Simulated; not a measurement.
# KCd3: one candidate structure

Where does KCd3 go from the start given, Cu3Au (L1_2) type (Pm-3m, No. 221)?

Program: an electronic-structure code. Level of theory: DFT PBE, scalar-relativistic, plane waves, PAW. These are calculated values, not measurements.

**1. The system as given**

The structure is cubic, space group Pm-3m (No. 221). Conventional cell: a = 4.910 Å, b = 4.910 Å, c = 4.910 Å, α = 90.00°, β = 90.00°, γ = 90.00°. Around K (site symmetry m-3m) lie 12 Cd at 3.47 Å. Around Cd (site symmetry 4/mmm) lie 4 K at 3.47 Å and 8 Cd at 3.47 Å.

Structure file:

```cif
data_structure
_symmetry_space_group_name_H-M 'Pm-3m'
_symmetry_Int_Tables_number 221
_cell_length_a 4.9101
_cell_length_b 4.9101
_cell_length_c 4.9101
_cell_angle_alpha 90.000
_cell_angle_beta 90.000
_cell_angle_gamma 90.000
_cell_volume 118.38
loop_
_atom_site_label
_atom_site_type_symbol
_atom_site_symmetry_multiplicity
_atom_site_Wyckoff_symbol
_atom_site_fract_x
_atom_site_fract_y
_atom_site_fract_z
_atom_site_occupancy
K1 K 1 a 0.00000 0.00000 0.00000 1
Cd1 Cd 3 c 0.00000 0.50000 0.50000 1
```

**2. Probe: one point at the start**

The input, input.yaml:

```yaml
crystal:
  lattice:
    - [4.9100992855, 0.0, 0.0]
    - [0.0, 4.9100992855, 0.0]
    - [0.0, 0.0, 4.9100992855]
  atoms:
    - { symbol: K, position: [0.0, 0.0, 0.0] }
    - { symbol: Cd, position: [0.0, 0.5, 0.5] }
    - { symbol: Cd, position: [0.5, 0.0, 0.5] }
    - { symbol: Cd, position: [0.5, 0.5, 0.0] }
basis:
  ecutwfc: 420
kpoints:
  mp_grid: { grid: [4, 4, 4] }
hamiltonian:
  xc: pbe
scf:
  occupations: { method: gaussian, width: 0.1 }
  lower_state_search: "off"
output:
  forces: true
  stress: true
  eigenvalues: true
```

On the command line:

```
dft run input.yaml --threads 1 --pin off --max-ram 2560MiB --backend cpu --events-out ev --progress --plain --runs-dir out
```

Output, cut to the lines that bear on the results:

```text
[...]
SCF converged after 6 iterations
Free energy (F): -26301.024797 eV
[...]
E sigma→0 (E₀):  -26301.021262 eV
Entropy (-TS):   -0.007071 eV (-1.768 meV/atom)
Fermi energy:    9.135932 eV
[...]
--- Forces (eV/Å), atoms counted from 1 ---
  atom   1  K     -0.00000000    -0.00000000     0.00000000
  atom   2  Cd     0.00000000    -0.00000000    -0.00000000
  atom   3  Cd     0.00000000    -0.00000000    -0.00000000
  atom   4  Cd     0.00000000     0.00000000     0.00000000
[...]
--- Stress (GPa, compression-positive) ---
        0.408768       0.000000       0.000000
        0.000000       0.408768       0.000000
        0.000000      -0.000000       0.408768
  P = ⅓ Tr σ = 0.4088 GPa (4.088 kbar)
--- Band table (eV; the first three rows and the last of 10) ---
[...]
```

It took 2.4 s on 1 thread of Arm Neoverse V2, shared host; peak memory 0.34 GiB.

From the probe: pressure 0.4 GPa, largest force 0.00 eV/Å, gap on this mesh none (metal). By this gap the next run takes a mesh of 10×10×10.

**3. The relaxation**

Changes to input.yaml since step 2:

```diff
@@ -13,3 +13,3 @@
 kpoints:
-  mp_grid: { grid: [4, 4, 4] }
+  mp_grid: { grid: [10, 10, 10] }
 hamiltonian:
@@ -18,3 +18,2 @@
   occupations: { method: gaussian, width: 0.1 }
-  lower_state_search: "off"
 output:
@@ -23 +22,6 @@
   eigenvalues: true
+relax:
+  adjacent_minimum: "off"
+  f_tol: 0.01
+  max_steps: 80
+  cell: { stress_tol: 0.05 }
```

On the command line:

```
dft run input.yaml --threads 1 --pin off --max-ram 2560MiB --backend cpu --events-out ev --progress --plain --runs-dir out
```

Output, cut to the lines that bear on the results:

```text
Warning: RAYON_NUM_THREADS=1 ignored (pool sized by the plan → 1); use --threads N
[...]
Pseudopotentials: kind: paw
Pseudopotential: K, paw, valence charge 9, recommended cutoff 420 eV (normal), K.paw
Pseudopotential: Cd, paw, valence charge 20, recommended cutoff 420 eV (normal), Cd.paw
Functional definition: PBE
[...]
Crystal: 4 atoms, lattice volume = 118.378 Å³
Basis set: ecut = 420 eV, 2325 PW (Γ), exchange–correlation on 72×72×72 points (8 copies of the dense FFT grid, shifted against one another)
Bands: 42, of which v1, the nominal top of the filled ones, is band 35 counted from 1 (34 counted from 0)
Symmetry: 48 space group operations
Space group: Pm-3m (ITA 221), of the structure as read, at distance tolerance 4.9e-5 Å
k-points: 56 of 1000
[...]
SCF iter   1: F=—  HF=-26301.005282 eV  |F-HF|=—  |Δ(HF+E_count)|=         —  Δρ=1.11e-3  dr2=3.64e-3  ethr=1.77e-3  ⟨swp⟩=7.2  Hψ=9000  notcnv=0  defer=1
[...]
--- Stress (GPa, compression-positive) ---
        0.024474      -0.000000      -0.000000
       -0.000000       0.024474      -0.000000
       -0.000000      -0.000000       0.024474
  P = ⅓ Tr σ = 0.0245 GPa (0.245 kbar)
--- Band table (eV; the first three rows and the last of 56) ---
[...]
--- Relaxed structure (3 steps of the walk, 3 accepted, 1 SCFs on fresh bases) ---
  F+E_penalty+E_count = -26301.01358030 eV   max|allowed force component| = 1.693e-29 eV/Å   (the final SCF, on the basis selected at the relaxed cell)
  cell:  # Å, volume = 122.5765 Å³
    - [4.967475243153314, -3.5308715647099323e-34, -8.9876730738071e-34]
    - [-1.3802497934775193e-33, 4.967475243153314, -9.62964972193618e-35]
    - [3.2098832406453924e-35, -6.419766481290785e-35, 4.967475243153314]
  atoms:
    - { symbol: K, position: [1.1113423969396592e-34, -3.1052214032548105e-35, 3.2686541081332005e-36] }
    - { symbol: Cd, position: [-1.1113423968839186e-34, 0.5, 0.5] }
    - { symbol: Cd, position: [0.5, 1.4708943488487146e-35, 0.5] }
    - { symbol: Cd, position: [0.5, 0.5, -3.268654108133206e-36] }
```

Wall time 55 s (1 thread of Arm Neoverse V2, shared host); peak memory 0.49 GiB.

Relaxation path:

```
step  E - E(step 1) (eV/cell)  largest force component (eV/Å)  pressure (GPa)  volume (Å³)
   1                   0.0000                          0.0000            0.59       118.38
   2                  -0.0049                          0.0000            0.32       120.25
   3                  -0.0069                          0.0000            0.03       122.58
   4                  -0.0078                          0.0000            0.02       122.58
```

Step 1 is the start. Step 4 repeats the geometry before it on a plane-wave basis chosen anew for that cell, so its energy need not be comparable with the rows above.

|  | before | after | change |
| --- | --- | --- | --- |
| a (Å) | 4.910 | 4.967 | +1.2 % |
| b (Å) | 4.910 | 4.967 | +1.2 % |
| c (Å) | 4.910 | 4.967 | +1.2 % |
| volume (Å³/atom) | 29.59 | 30.64 | +3.5 % |
| shortest distance (Å) | 3.472 | 3.513 | +1.2 % |
| space group (0.01 Å) | Pm-3m | Pm-3m | same |

Forces and stress were held to the start's 48 operations: a distortion of lower symmetry was not tested.

**4. Changed: xc_grid 1**

Changes to input.yaml since step 3:

```diff
@@ -12,2 +12,3 @@
   ecutwfc: 420
+  xc_grid: 1
 kpoints:
@@ -20,4 +21,4 @@
   forces: true
+  eigenvalues: true
   stress: true
-  eigenvalues: true
 relax:
```

On the command line:

```
dft run input.yaml --threads 1 --pin off --max-ram 2560MiB --backend cpu --events-out ev --progress --plain --runs-dir out
```

Output, cut to the lines that bear on the results:

```text
Warning: RAYON_NUM_THREADS=1 ignored (pool sized by the plan → 1); use --threads N
[...]
[... 4 set-up lines as earlier in the session ...]
[...]
Crystal: 4 atoms, lattice volume = 118.378 Å³
Basis set: ecut = 420 eV, 2325 PW (Γ)
Bands: 42, of which v1, the nominal top of the filled ones, is band 35 counted from 1 (34 counted from 0)
[... 2 set-up lines as earlier in the session ...]
k-points: 56 of 1000
[...]
SCF iter   1: F=—  HF=-26301.005347 eV  |F-HF|=—  |Δ(HF+E_count)|=         —  Δρ=1.11e-3  dr2=3.64e-3  ethr=1.77e-3  ⟨swp⟩=7.2  Hψ=9000  notcnv=0  defer=1
[...]
--- Stress (GPa, compression-positive) ---
        0.024472       0.000000       0.000000
        0.000000       0.024472      -0.000000
        0.000000      -0.000000       0.024472
  P = ⅓ Tr σ = 0.0245 GPa (0.245 kbar)
--- Band table (eV; the first three rows and the last of 56) ---
[...]
--- Relaxed structure (3 steps of the walk, 3 accepted, 1 SCFs on fresh bases) ---
  F+E_penalty+E_count = -26301.01357827 eV   max|allowed force component| = 2.577e-29 eV/Å   (the final SCF, on the basis selected at the relaxed cell)
  cell:  # Å, volume = 122.5762 Å³
    - [4.96747166206598, 3.0493890786131233e-34, -2.246918268451775e-34]
    - [3.0493890786131233e-34, 4.96747166206598, -3.2098832406453924e-35]
    - [-2.2469182684517753e-34, -3.2098832406453924e-35, 4.96747166206598]
  atoms:
    - { symbol: K, position: [3.268654119257506e-36, -1.961192465213471e-35, -8.171635271522128e-37] }
    - { symbol: Cd, position: [-3.268654109946623e-36, 0.5, 0.5] }
    - { symbol: Cd, position: [0.5, 6.537308217806325e-36, 0.5] }
    - { symbol: Cd, position: [0.5, 0.5, -4.085817635570806e-36] }
```

Wall time 55 s (1 thread of Arm Neoverse V2, shared host); peak memory 0.48 GiB.

| run | ending | energy change | pressure (GPa) | gap (eV) | force (eV/Å) | cycles | time |
| --- | --- | --- | --- | --- | --- | --- | --- |
| step 3 | converged | 0 | 0.0 | 0.00 | 0.00 | - | 55 s |
| variant | converged | 0.0 meV/atom | 0.0 | 0.00 | 0.00 | - | 55 s |

Changing the numerical grids leaves the energy as it was (0.0 meV/atom).

**5. Reference for the rattle test**

The input, input.yaml:

```yaml
crystal:
  lattice:
    - [-4.9674752432, 0.0, 0.0]
    - [0.0, 0.0, -4.9674752432]
    - [0.0, -9.9349504863, 0.0]
  atoms:
    - { symbol: K, position: [1.0, 1.0, 0.5] }
    - { symbol: K, position: [1.0, 1.0, 1.0] }
    - { symbol: Cd, position: [0.0, 0.5, 0.75] }
    - { symbol: Cd, position: [0.0, 0.5, 0.25] }
    - { symbol: Cd, position: [0.5, 0.5, 1.0] }
    - { symbol: Cd, position: [0.5, 0.5, 0.5] }
    - { symbol: Cd, position: [0.5, 0.0, 0.75] }
    - { symbol: Cd, position: [0.5, 0.0, 0.25] }
basis:
  ecutwfc: 420
kpoints:
  mp_grid: { grid: [6, 6, 4] }
hamiltonian:
  xc: pbe
scf:
  occupations: { method: gaussian, width: 0.1 }
output:
  forces: true
  stress: true
  eigenvalues: true
```

On the command line:

```
dft run input.yaml --threads 1 --pin off --max-ram 2560MiB --backend cpu --events-out ev --progress --plain --runs-dir out
```

Output, cut to the lines that bear on the results:

```text
[...]
SCF converged after 8 iterations
Free energy (F): -52602.018096 eV
[...]
E sigma→0 (E₀):  -52602.008061 eV
Entropy (-TS):   -0.020070 eV (-2.509 meV/atom)
Fermi energy:    8.528227 eV
[...]
--- Forces (eV/Å), atoms counted from 1 ---
  atom   1  K     -0.00000000     0.00000000    -0.00000000
  atom   2  K     -0.00000000     0.00000000     0.00000000
  atom   3  Cd     0.00000000     0.00000000     0.00000000
  atom   4  Cd     0.00000000     0.00000000     0.00000000
  atom   5  Cd    -0.00000000     0.00000000     0.00000000
  atom   6  Cd    -0.00000000     0.00000000     0.00000000
  atom   7  Cd     0.00000000     0.00000000     0.00000000
  atom   8  Cd     0.00000000     0.00000000     0.00000000
[...]
--- Stress (GPa, compression-positive) ---
       -0.035183       0.000000       0.000000
        0.000000      -0.216105       0.000000
        0.000000       0.000000      -0.035183
  P = ⅓ Tr σ = -0.0955 GPa (-0.955 kbar)
--- Band table (eV; the first three rows and the last of 30) ---
[...]
```

Wall time 29 s (1 thread of Arm Neoverse V2, shared host); peak memory 0.7 GiB.

The cell is 2 times the relaxed one, so that distortions of longer period can show.

(Continued in part 2 of 2.)
